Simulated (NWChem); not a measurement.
Molecule: C3H6O3; SMILES O1COCOC1

```xyz
12

C      0.2934    -1.2865     0.1734
O     -0.9760    -0.9053    -0.2587
C     -1.2609     0.3892     0.1734
O     -0.2960     1.2979    -0.2587
C      0.9675     0.8973     0.1734
O      1.2720    -0.3926    -0.2587
H      0.5184    -2.2702    -0.2581
H      0.3076    -1.3479     1.2872
H     -1.3211     0.4075     1.2872
H     -2.2253     0.6861    -0.2581
H      1.0135     0.9404     1.2872
H      1.7068     1.5841    -0.2581
```
Atoms are numbered in this order, from 1.

Results from NWChem. Pople sets run with spherical d functions. All runs use the structure optimised with PBE0/def2-SVP. B3LYP is NWChem's, with the RPA form of VWN correlation. Total energies compare along this basis series because the functional is fixed.

| level | basis functions | energy (Ha) | highest occupied level (eV) | orbital gap (eV) | dipole (D) |
|---|---|---|---|---|---|
| B3LYP/STO-3G | 36 | -339.0046 | -4.39 | 12.30 | 1.66 |
| B3LYP/3-21G | 66 | -341.6584 | (withheld) | (withheld) | 2.03 |
| B3LYP/6-31G* | 96 | -343.5587 | -7.57 | 10.12 | 1.76 |
| B3LYP/6-31+G* | 120 | -343.5761 | -7.95 | 8.14 | 2.04 |
| B3LYP/def2-SVP | 114 | -343.3097 | -7.71 | 9.34 | 1.84 |
| B3LYP/def2-SVPD | 177 | -343.3400 | -7.98 | 8.43 | 1.98 |
| B3LYP/def2-TZVP | 222 | -343.7118 | -7.88 | 9.04 | 1.83 |
| B3LYP/6-311++G** | 174 | -343.6715 | -7.97 | 7.74 | 2.05 |
| B3LYP/aug-cc-pVTZ | 414 | -343.7058 | -7.93 | 7.63 | 1.88 |

Question: Fill in the missing entries.

Answer: 
- B3LYP/3-21G, highest occupied level (eV): -7.27
- B3LYP/3-21G, orbital gap (eV): 10.34
